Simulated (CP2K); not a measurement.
# CH8OSSi2 (SMILES OCS[SiH2][SiH3]) at AM1

What is the vertical electron affinity of CH8OSSi2 at AM1? 

Program for the calculation: CP2K 2026.2.

3 further runs of the same task are left out: 1 that didn't finish, 2 set aside as unsound or not needed.

## 1. The structure to begin with

CH8OSSi2 has 13 atoms, charge 0, and is taken as a singlet. As SMILES, `OCS[SiH2][SiH3]`. The shape comes from a force field and isn't a relaxed structure. This is one conformer, not always the lowest.

Bond lengths: O1–C2 1.391 Å, C2–S3 1.811 Å, S3–Si4 2.091 Å, Si4–Si5 2.264 Å, O1–H6 0.954 Å, C2–H7 1.115 Å, C2–H8 1.114 Å, Si4–H9 1.560 Å, Si4–H10 1.467 Å, Si5–H11 1.523 Å, Si5–H12 1.498 Å, Si5–H13 1.548 Å. Some angles: O1–C2–S3 110.8°, C2–S3–Si4 104.7°, S3–Si4–Si5 116.2°, O1–C2–H7 106.6°, O1–C2–H8 112.7°, S3–C2–H7 109.6°, S3–C2–H8 111.4°, C2–O1–H6 106.1°, S3–Si4–H9 106.7°, S3–Si4–H10 109.0°.

## 2. Energy and forces at AM1

File mol.inp:

```
&GLOBAL
    PROJECT_NAME mol
    RUN_TYPE ENERGY_FORCE
    PRINT_LEVEL MEDIUM
&END GLOBAL

&FORCE_EVAL
    METHOD QS
    &DFT
        ! Quickstep
        &QS
            METHOD AM1
            EPS_DEFAULT 1.0E-10
            &SE
                &COULOMB
                    CUTOFF [angstrom] 50
                    RC_RANGE [angstrom] 0
                &END COULOMB
                &EXCHANGE
                    CUTOFF [angstrom] 50
                    RC_RANGE [angstrom] 0
                &END EXCHANGE
            &END SE
        &END QS
        ! no periodic images
        &POISSON
            PERIODIC NONE
            POISSON_SOLVER ANALYTIC
        &END POISSON
        &SCF
            SCF_GUESS ATOMIC
            EPS_SCF 1.0E-06
            MAX_SCF 100
            ADDED_MOS 8
            &DIAGONALIZATION
                ALGORITHM STANDARD
            &END DIAGONALIZATION
            &MIXING
                METHOD DIRECT_P_MIXING
                ALPHA 0.4
            &END MIXING
        &END SCF
        &PRINT
            &MOMENTS
                PERIODIC F
                REFERENCE COM
                MAX_MOMENT 1
            &END MOMENTS
            &MO ON
                ENERGIES T
                OCCUPATION_NUMBERS T
                NDIGITS 6
                &EACH
                    QS_SCF 0
                &END EACH
                ADD_LAST NUMERIC
            &END MO
            &HIRSHFELD OFF
            &END HIRSHFELD
        &END PRINT
    &END DFT
    &SUBSYS
        &CELL
            ABC 13.7 16.1 14.1
            PERIODIC NONE
        &END CELL
        &COORD
            O     -0.315700    -2.254800     1.181900
            C      0.832300    -1.604900     0.739800
            S      0.734300    -1.259700    -1.035800
            Si    -0.608700     0.334800    -1.192200
            Si    -0.095300     2.193600    -0.005600
            H     -0.564200    -2.857800     0.485400
            H      1.685800    -2.293500     0.940300
            H      1.054200    -0.681000     1.321800
            H     -1.992500    -0.195800    -0.703800
            H     -0.800600     0.659000    -2.609700
            H      0.083600     1.866400     1.471200
            H      1.202100     2.779800    -0.472400
            H     -1.194800     3.279200    -0.106000
        &END COORD
        &TOPOLOGY
            &CENTER_COORDINATES
            &END CENTER_COORDINATES
        &END TOPOLOGY
    &END SUBSYS
    &PRINT
        &FORCES ON
        &END FORCES
    &END PRINT
&END FORCE_EVAL
```

On the command line:

```bash
$ OMP_NUM_THREADS=1 cp2k.psmp -i mol.inp -o mol.out
```

What it wrote:

```text
CP2K| version string:                                       CP2K version 2026.2
[...]
 GLOBAL| Method name                                                        CP2K
[...]
 GLOBAL| Run type                                                   ENERGY_FORCE
[...]
                             - Atoms:                                         13
[...]
                             - Spherical basis functions:                     28
[...]
 Number of electrons:                                                         32
[...]
     1 P_Mix/Diag. 0.40E+00    0.0     0.83897731       -27.4938380017 -2.75E+01
[...]
    19 DIIS/Diag.  0.18E-06    0.0     0.00000047       -33.7858190511 -5.10E-12
  *** SCF run converged in    19 steps ***
  Core-core repulsion energy [eV]:                           2200.23704215118642
  Core Hamiltonian energy [eV]:                             -1439.87173776632585
  Two-electron integral energy [eV]:                        -3359.44839098582042
  Electronic energy [eV]:                                   -3119.59593325923606
  Total energy [eV]:                                         -919.35889110804942
  Atomic reference energy [eV]:                               918.17031777226521
  Heat of formation [kcal/mol]:                               -27.40915443319201
[...]
 SE_DIPOLE| Moment [Debye]         -0.02061763      -0.41106562      -0.44770304
 SE_DIPOLE| Derivative [a.u.]       0.00000000       0.00000000       0.00000000
 ENERGY| Total FORCE_EVAL ( QS ) energy [hartree]            -33.785819051115851
 FORCES| Atomic forces [hartree/bohr]
 FORCES|   Atom     x               y               z               |f|
 FORCES|      1 -1.11427808E-02  1.26801494E-02  1.82836376E-02   2.48845164E-02
 FORCES|      2  1.01967012E-02 -5.57806827E-04 -8.56544543E-03   1.33285678E-02
 FORCES|      3  3.56115341E-02 -3.09965566E-02  7.06387131E-03   4.77374713E-02
 FORCES|      4 -5.58329525E-02 -2.24483232E-03 -6.03838702E-03   5.62033804E-02
 FORCES|      5  6.92573102E-04  4.01147981E-02  2.69919993E-02   4.83554000E-02
 FORCES|      6 -5.20633939E-03 -1.08789016E-02 -6.92645041E-03   1.39079900E-02
 FORCES|      7  1.07010154E-02 -2.64606861E-03 -1.12513890E-02   1.57514178E-02
 FORCES|      8 -1.17183572E-02  1.43368187E-03  3.26517704E-03   1.22489477E-02
 FORCES|      9  2.02784471E-02  1.12213889E-02 -6.86599959E-03   2.41718211E-02
 FORCES|     10  1.29353708E-03  7.88353510E-04 -1.68597469E-03   2.26655026E-03
 FORCES|     11 -2.74312861E-03  2.68299063E-03 -1.72906099E-02   1.77112502E-02
 FORCES|     12 -9.46430382E-03 -3.84037570E-03  2.20901996E-03   1.04499427E-02
 FORCES|     13  1.73340543E-02 -1.77568208E-02  8.10550804E-04   2.48280308E-02
[...]
```

Wall time 0.2 s (1 thread of Arm Neoverse V2, shared host).

## 3. The doublet anion at the same level

File job.inp:

```
&FORCE_EVAL
  METHOD QUICKSTEP
  &DFT
    CHARGE -1
    MULTIPLICITY 2
    LSD T
    # Quickstep
    &QS
      METHOD AM1
      EPS_DEFAULT 1.0E-10
      &SE
        &COULOMB
          CUTOFF [angstrom] 50
          RC_RANGE [angstrom] 0
        &END
        &EXCHANGE
          CUTOFF [angstrom] 50
          RC_RANGE [angstrom] 0
        &END
      &END
    &END
    &POISSON
      PERIODIC NONE
      POISSON_SOLVER ANALYTIC
    &END
    &SCF
      SCF_GUESS ATOMIC
      EPS_SCF 1.0E-06
      MAX_SCF 80
      &DIAGONALIZATION
        ALGORITHM STANDARD
      &END
      &MIXING
        METHOD DIRECT_P_MIXING
        ALPHA 0.4
      &END
    &END
    # extra output
    &PRINT
      &MOMENTS
        PERIODIC F
        REFERENCE COM
        MAX_MOMENT 1
      &END
      &MO ON
        ENERGIES T
        OCCUPATION_NUMBERS T
        NDIGITS 6
        &EACH
          QS_SCF 0
        &END
        ADD_LAST NUMERIC
      &END
      &HIRSHFELD OFF
      &END
    &END
  &END
  &SUBSYS
    &CELL
      ABC 13.7 16.1 14.1
      PERIODIC NONE
    &END
    &COORD
      O     -0.315700    -2.254800     1.181900
      C      0.832300    -1.604900     0.739800
      S      0.734300    -1.259700    -1.035800
      Si    -0.608700     0.334800    -1.192200
      Si    -0.095300     2.193600    -0.005600
      H     -0.564200    -2.857800     0.485400
      H      1.685800    -2.293500     0.940300
      H      1.054200    -0.681000     1.321800
      H     -1.992500    -0.195800    -0.703800
      H     -0.800600     0.659000    -2.609700
      H      0.083600     1.866400     1.471200
      H      1.202100     2.779800    -0.472400
      H     -1.194800     3.279200    -0.106000
    &END
    &TOPOLOGY
      &CENTER_COORDINATES
      &END
    &END
  &END
  &PRINT
    &FORCES ON
    &END
  &END
&END
&GLOBAL
  PROJECT_NAME job
  RUN_TYPE ENERGY_FORCE
  PRINT_LEVEL MEDIUM
&END
```

On the command line:

```bash
$ OMP_NUM_THREADS=1 cp2k.psmp -i job.inp > job.out 2>&1
```

What it wrote:

```text
CP2K| version string:                                       CP2K version 2026.2
[...]
 GLOBAL| Method name                                                        CP2K
[...]
 GLOBAL| Run type                                                   ENERGY_FORCE
[...]
                             - Atoms:                                         13
[...]
                             - Spherical basis functions:                     28
[...]
 Number of electrons:                                                         17
[...]
     1 P_Mix/Diag. 0.40E+00    0.0     0.41887906       -27.7069472194 -2.77E+01
[...]
    34 DIIS/Diag.  0.14E-06    0.0     0.00000075       -33.8585280800 -1.56E-12
  *** SCF run converged in    34 steps ***
  Core-core repulsion energy [eV]:                           2200.23704215118642
  Core Hamiltonian energy [eV]:                             -1464.58849475573629
  Two-electron integral energy [eV]:                        -3313.97190359830256
  Electronic energy [eV]:                                   -3121.57444655488780
  Total energy [eV]:                                         -921.33740440370104
  Atomic reference energy [eV]:                               918.17031777226521
  Heat of formation [kcal/mol]:                               -73.03475853852272
[...]
 SE_DIPOLE| Moment [Debye]         -0.32002375      -0.41654198      -2.13001681
 SE_DIPOLE| Derivative [a.u.]       0.00000000       0.00000000       0.00000000
 ENERGY| Total FORCE_EVAL ( QS ) energy [hartree]            -33.858528080031334
 FORCES| Atomic forces [hartree/bohr]
 FORCES|   Atom     x               y               z               |f|
 FORCES|      1 -1.59144895E-02  1.24532126E-03  2.65875650E-02   3.10116174E-02
 FORCES|      2  2.02103485E-02  3.91919633E-03 -2.90025401E-02   3.55663551E-02
 FORCES|      3  2.27398234E-02 -1.69230919E-02  2.07215551E-02   3.51122977E-02
 FORCES|      4 -4.89322306E-02 -1.35320606E-02 -1.20175342E-02   5.21718409E-02
 FORCES|      5  1.94904703E-03  3.66501165E-02  2.64417920E-02   4.52349222E-02
 FORCES|      6 -5.24302855E-03 -4.03765614E-03 -9.18013637E-03   1.13166656E-02
 FORCES|      7  9.60227718E-03 -3.16719928E-03 -4.87638982E-03   1.12255982E-02
 FORCES|      8 -1.30781436E-02  2.15806295E-04  1.51737657E-03   1.31676439E-02
 FORCES|      9  2.15641627E-02  1.05895801E-02 -5.83246420E-03   2.47218519E-02
 FORCES|     10  1.67978309E-03  1.38917446E-03 -1.37554248E-03   2.57751703E-03
 FORCES|     11 -2.73928371E-03  3.97093321E-03 -1.69893658E-02   1.76609891E-02
 FORCES|     12 -9.81486406E-03 -2.81644432E-03  2.79496261E-03   1.05865826E-02
 FORCES|     13  1.79765981E-02 -1.75036759E-02  1.21072177E-03   2.51197651E-02
[...]
```

It took 0.24 s on 1 thread of Arm Neoverse V2, shared host.

## 4. Summary of results

At AM1:

```
                                                   quantity           value
                             singlet CH8OSSi2: total energy    -33.78582 Eh
                            singlet CH8OSSi2: dipole moment          0.61 D
                              singlet CH8OSSi2: HOMO energy        -9.48 eV
                              singlet CH8OSSi2: LUMO energy        -1.59 eV
                            singlet CH8OSSi2: HOMO–LUMO gap         7.90 eV
singlet CH8OSSi2: heat of formation at this unrelaxed shape  -27.4 kcal/mol
                 singlet CH8OSSi2: largest force on an atom      2.890 eV/Å
                                doublet anion: total energy    -33.85853 Eh
          doublet anion: HOMO energy (highest over α and β)        -2.40 eV
   doublet anion: heat of formation at this unrelaxed shape  -73.0 kcal/mol
                    doublet anion: largest force on an atom      2.683 eV/Å
          vertical electron affinity (to the doublet anion)        1.979 eV
```

What this shows: At fixed nuclei the extra electron is bound by 1.98 eV (191 kJ/mol). The largest force (singlet CH8OSSi2) is 2.89 eV/Å: the shape isn't a stationary point for this species at this level. A minimal valence basis can't be trusted even for the sign of an electron affinity.
